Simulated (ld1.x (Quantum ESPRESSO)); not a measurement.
**Pseudopotential generation for Hg: ultrasoft, PBE**

Aim: build the potential from the settings below, then test how well it stands in for the atom: other configurations, scattering, ghost states and the plane-wave cutoff that it needs.

The numbers are computed with ld1.x (Quantum ESPRESSO) 7.5 (PBE, scalar-relativistic, spin-unpolarised reference atom).

## Step 1: Settings

Typed settings, in words:

- element: mercury (Hg, Z = 80)
- type: ultrasoft
- frozen core: [Kr] 4d10 4f14 5s2
- valence charge: 18
- reference configuration: 5p6 5d9 6s0 6p0 (charge +3)
- partial waves: 6s (bound, empty): rcut 1.50, rcutus 2.10 bohr; 6s channel at -1.7 Ry: rcut 1.50, rcutus 2.10 bohr; 5p (bound): rcut 1.60, rcutus 1.90 bohr; 6p (bound, empty): rcut 1.60, rcutus 1.90 bohr; 5d (bound): rcut 1.10, rcutus 1.45 bohr; 5d channel at -2.3 Ry: rcut 1.10, rcutus 1.45 bohr
- local potential: all-electron potential smoothed inside 1.45 bohr (lloc = -1)
- core correction: a·sin(br)/r model core inside 0.75 bohr
- augmentation charge: PSQ, radius 0.90 bohr

The nodes and maxima of the atom's own shells, from an earlier all-electron run, set the scale for the radii.

All-electron outer shells of the reference configuration (PBE, scalar-relativistic, ld1.x):

```csv
shell,level (eV),outermost node (bohr),outermost maximum (bohr)
4f,-130.35,–,0.37
5p,-100.55,0.50,0.93
5d,-42.48,0.55,1.14
6s,-34.15,1.07,2.00
6p,-24.09,1.24,2.44
5f,-9.88,0.65,3.51
```

## Step 2: The generation run

Hg.in reads:

```
 &input
   title='Hg', zed=80., rel=1, dft='PBE', iswitch=3,
   config='[Xe] 4f14 5d9 6s0 6p0',
   nld=3, rlderiv=2.30, eminld=-9.0, emaxld=5.0, deld=0.04
 /
 &inputp
   pseudotype=3, tm=.true., lloc=-1, rcloc=1.45,
   nlcc=.true., rcore=0.75,
   which_augfun='PSQ', rmatch_augfun=0.90,
   file_pseudopw='Hg.UPF', file_wfcaegen='ae.wfc', file_wfcncgen='nc.wfc', file_beta='beta', file_chi='chi', file_wfcusgen='us.wfc'
 /
6
6S  1  0   0.00   0.00  1.50  2.10  0.0
6S  1  0   0.00  -1.70  1.50  2.10  0.0
5P  2  1   6.00   0.00  1.60  1.90  0.0
6P  3  1   0.00   0.00  1.60  1.90  0.0
5D  3  2   9.00   0.00  1.10  1.45  0.0
5D  3  2   0.00  -2.30  1.10  1.45  0.0
 &test
   configts(1)='5p6 5d9 6s0 6p0'
 /
```

Command:

```sh
$ ld1.x < Hg.in > Hg.out
```

Output in Hg.out (without the banner and most projector matrices):

```text
     Program LD1 v.7.5
     --------------------------- All-electron run ----------------------------

     Hg
     scalar relativistic calculation

     atomic number is 80.00
     dft =PBE   lsd =0 sic =0 latt =0  beta=0.20 tr2=1.0E-14
     Exchange-correlation= PBE
                           (   1   4   3   4   0   0   0)
     mesh =1279 r(mesh) =  98.78773 a.u. xmin = -7.00 dx = 0.01250
     1 Ry =  13.60569312 eV, c = 137.03599908

     n l     nl                  e(Ry)          e(Ha)          e(eV)
     1 0     1S 1( 2.00)     -6116.7678     -3058.3839    -83222.8654
     2 0     2S 1( 2.00)     -1086.1558      -543.0779    -14777.9020
     2 1     2P 1( 6.00)      -936.7833      -468.3917    -12745.5864
     3 0     3S 1( 2.00)      -259.6819      -129.8410     -3533.1524
     3 1     3P 1( 6.00)      -216.5353      -108.2677     -2946.1129
     4 0     4S 1( 2.00)       -59.0743       -29.5371      -803.7468
     4 1     4P 1( 6.00)       -44.9317       -22.4658      -611.3267
     3 2     3D 1(10.00)      -171.1958       -85.5979     -2329.2373
     5 0     5S 1( 2.00)       -11.2032        -5.6016      -152.4269
     5 1     5P 1( 6.00)        -7.3902        -3.6951      -100.5490
     4 2     4D 1(10.00)       -28.1662       -14.0831      -383.2207
     4 3     4F 1(14.00)        -9.5802        -4.7901      -130.3453
     5 2     5D 1( 9.00)        -3.1221        -1.5610       -42.4779
     6 0     6S 1( 0.00)        -2.5103        -1.2551       -34.1542
     6 1     6P 1( 0.00)        -1.7707        -0.8853       -24.0912

     final scf error:  3.2E-15 reached in  30 iterations

     Etot =  -39240.641436 Ry,  -19620.320718 Ha, -533896.125329 eV

     Ekin =   44064.348421 Ry,   22032.174211 Ha,  599526.002281 eV
     Encl =  -97579.717702 Ry,  -48789.858851 Ha,-1327639.694085 eV
     Eh   =   15013.267445 Ry,    7506.633723 Ha,  204265.909634 eV
     Exc  =    -738.539600 Ry,    -369.269800 Ha,  -10048.343160 eV

     normalization and overlap integrals

     s(1S/1S) =  1.000000  <r> =   0.0166  <r2> =    0.0004  r(max) =   0.0102
     s(2S/2S) =  1.000000  <r> =   0.0699  <r2> =    0.0058  r(max) =   0.0589
     s(2P/2P) =  1.000000  <r> =   0.0633  <r2> =    0.0049  r(max) =   0.0488
     s(3S/3S) =  1.000000  <r> =   0.1806  <r2> =    0.0373  r(max) =   0.1662
     s(3P/3P) =  1.000000  <r> =   0.1821  <r2> =    0.0385  r(max) =   0.1662
     s(4S/4S) =  1.000000  <r> =   0.3992  <r2> =    0.1798  r(max) =   0.3746
     s(4P/4P) =  1.000000  <r> =   0.4254  <r2> =    0.2056  r(max) =   0.3938
     s(3D/3D) =  1.000000  <r> =   0.1650  <r2> =    0.0319  r(max) =   0.1361
     s(5S/5S) =  1.000000  <r> =   0.8999  <r2> =    0.9077  r(max) =   0.8232
     s(5P/5P) =  1.000000  <r> =   1.0333  <r2> =    1.2046  r(max) =   0.9328
     s(4D/4D) =  1.000000  <r> =   0.4489  <r2> =    0.2327  r(max) =   0.4037
     s(4F/4F) =  1.000000  <r> =   0.4823  <r2> =    0.2806  r(max) =   0.3653
     s(5D/5D) =  1.000000  <r> =   1.3853  <r2> =    2.2206  r(max) =   1.1394
     s(6S/6S) =  1.000000  <r> =   2.2284  <r2> =    5.5458  r(max) =   1.9997
     s(6P/6P) =  1.000000  <r> =   2.7358  <r2> =    8.3582  r(max) =   2.4424

     ------------------------ End of All-electron run ------------------------

     --------------------- Generating US pseudopotential ---------------------

      Generating local potential from pseudized AE potential:
      Matching radius rcloc =   1.4500

      Local pseudo, rcloc= 1.445 Estimated cut-off energy=    11.44 Ry

      Computing core charge for nlcc:

       r > 0.75 : true rho core
       r < 0.75 : rho core = a sin(br)/r    a=  46.88  b=   3.49

      Integrated core pseudo-charge :  14.34
      Wfc-us  6S rcutus= 2.102  Estimated cut-off energy=    10.31 Ry
      Wfc-us  6S rcutus= 2.102  Estimated cut-off energy=    11.55 Ry
      Wfc-us  5P rcutus= 1.902  Estimated cut-off energy=    24.57 Ry
      Wfc-us  6P rcutus= 1.902  Estimated cut-off energy=    18.78 Ry
      Wfc-us  5D rcutus= 1.445  Estimated cut-off energy=    54.95 Ry
      Wfc-us  5D rcutus= 1.445  Estimated cut-off energy=    57.26 Ry

     Q pseudized with Bessel functions
     Expected ecutrho=     460.5247 due to l1=  2   l2=  2

     ------------------- End of pseudopotential generation -------------------

     [... the all-electron block is printed once more ...]


     Computing logarithmic derivative in   2.30883
     Computing logarithmic derivative in   2.30883
     Computing the partial wave expansion
     R is outside the sphere for l=    0 j= 0.00
     R is outside the sphere for l=    0 j= 0.00
     R is outside the sphere for l=    1 j= 0.00
     R is outside the sphere for l=    1 j= 0.00
     R is outside the sphere for l=    2 j= 0.00
     R is outside the sphere for l=    2 j= 0.00

     ---------------------- Testing the pseudopotential ----------------------

     Hg
     scalar relativistic calculation

     atomic number is 80.00   valence charge is 18.00
     dft =PBE   lsd =0 sic =0 latt =0  beta=0.20 tr2=1.0E-14
     mesh =1279 r(mesh) =  98.78773 xmin = -7.00 dx = 0.01250

     n l     nl             e AE (Ry)        e PS (Ry)    De AE-PS (Ry)
     2 1     5P   1( 6.00)       -7.39022       -7.39022       -0.00000
     3 2     5D   1( 9.00)       -3.12207       -3.12208        0.00001
     1 0     6S   1( 0.00)       -2.51028       -2.51029        0.00000
     3 1     6P   1( 0.00)       -1.77067       -1.77067       -0.00000

     eps = 1.8E-16  iter =  4

     Etot =  -39240.641436 Ry,  -19620.320718 Ha, -533896.125329 eV
     Etotps =  -268.747717 Ry,    -134.373859 Ha,   -3656.498967 eV

     Ekin =      77.279042 Ry,      38.639521 Ha,    1051.434932 eV
     Encl =    -462.379217 Ry,    -231.189608 Ha,   -6290.989730 eV
     Ehrt =     162.754940 Ry,      81.377470 Ha,    2214.393762 eV
     Ecxc =     -65.529081 Ry,     -32.764541 Ha,    -891.568571 eV
     (Ecc =     -38.106024 Ry,     -19.053012 Ha,    -518.458869 eV)
     Epseu=      19.126599 Ry,       9.563300 Ha,     260.230641 eV

     ---------------------- End of pseudopotential test ----------------------
```

It took 3.6 s on 1 thread of Neoverse-V1, shared host. (Generation and the later configuration tests together.)

All-electron and pseudo partial waves u(r) = r·R(r), from the program's wave files:

| r (bohr) | 6s AE | 6s PS | 6p AE | 6p PS |
| --- | --- | --- | --- | --- |
| 0.105 | -0.1351 | 0.0397 | -0.1201 | -0.0031 |
| 0.210 | 0.0362 | 0.0802 | 0.0138 | -0.0118 |
| 0.315 | 0.2657 | 0.1221 | 0.2150 | -0.0245 |
| 0.420 | 0.0936 | 0.1660 | 0.1340 | -0.0386 |
| 0.525 | -0.1842 | 0.2124 | -0.0660 | -0.0509 |
| 0.630 | -0.3661 | 0.2612 | -0.2397 | -0.0581 |
| 0.735 | -0.4084 | 0.3126 | -0.3340 | -0.0569 |
| 0.840 | -0.3379 | 0.3661 | -0.3475 | -0.0444 |
| 0.945 | -0.1981 | 0.4210 | -0.2986 | -0.0189 |
| 1.050 | -0.0270 | 0.4765 | -0.2086 | 0.0205 |
| 1.155 | 0.1481 | 0.5315 | -0.0965 | 0.0733 |
| 1.260 | 0.3104 | 0.5847 | 0.0241 | 0.1379 |
| 1.365 | 0.4509 | 0.6347 | 0.1433 | 0.2115 |
| 1.470 | 0.5660 | 0.6802 | 0.2550 | 0.2905 |
| 1.575 | 0.6552 | 0.7197 | 0.3558 | 0.3708 |
| 1.680 | 0.7199 | 0.7519 | 0.4435 | 0.4480 |
| 1.785 | 0.7626 | 0.7756 | 0.5176 | 0.5182 |
| 1.890 | 0.7862 | 0.7899 | 0.5780 | 0.5780 |
| 1.995 | 0.7938 | 0.7942 | 0.6257 | 0.6257 |
| 2.100 | 0.7882 | 0.7882 | 0.6613 | 0.6613 |
| 2.205 | 0.7721 | 0.7721 | 0.6860 | 0.6860 |
| 2.310 | 0.7478 | 0.7478 | 0.7011 | 0.7011 |
| 2.415 | 0.7176 | 0.7176 | 0.7077 | 0.7077 |
| 2.520 | 0.6829 | 0.6829 | 0.7069 | 0.7069 |
| 2.625 | 0.6454 | 0.6454 | 0.6998 | 0.6998 |
| 2.730 | 0.6061 | 0.6061 | 0.6874 | 0.6874 |

(Part 1 of 2 ends here.)
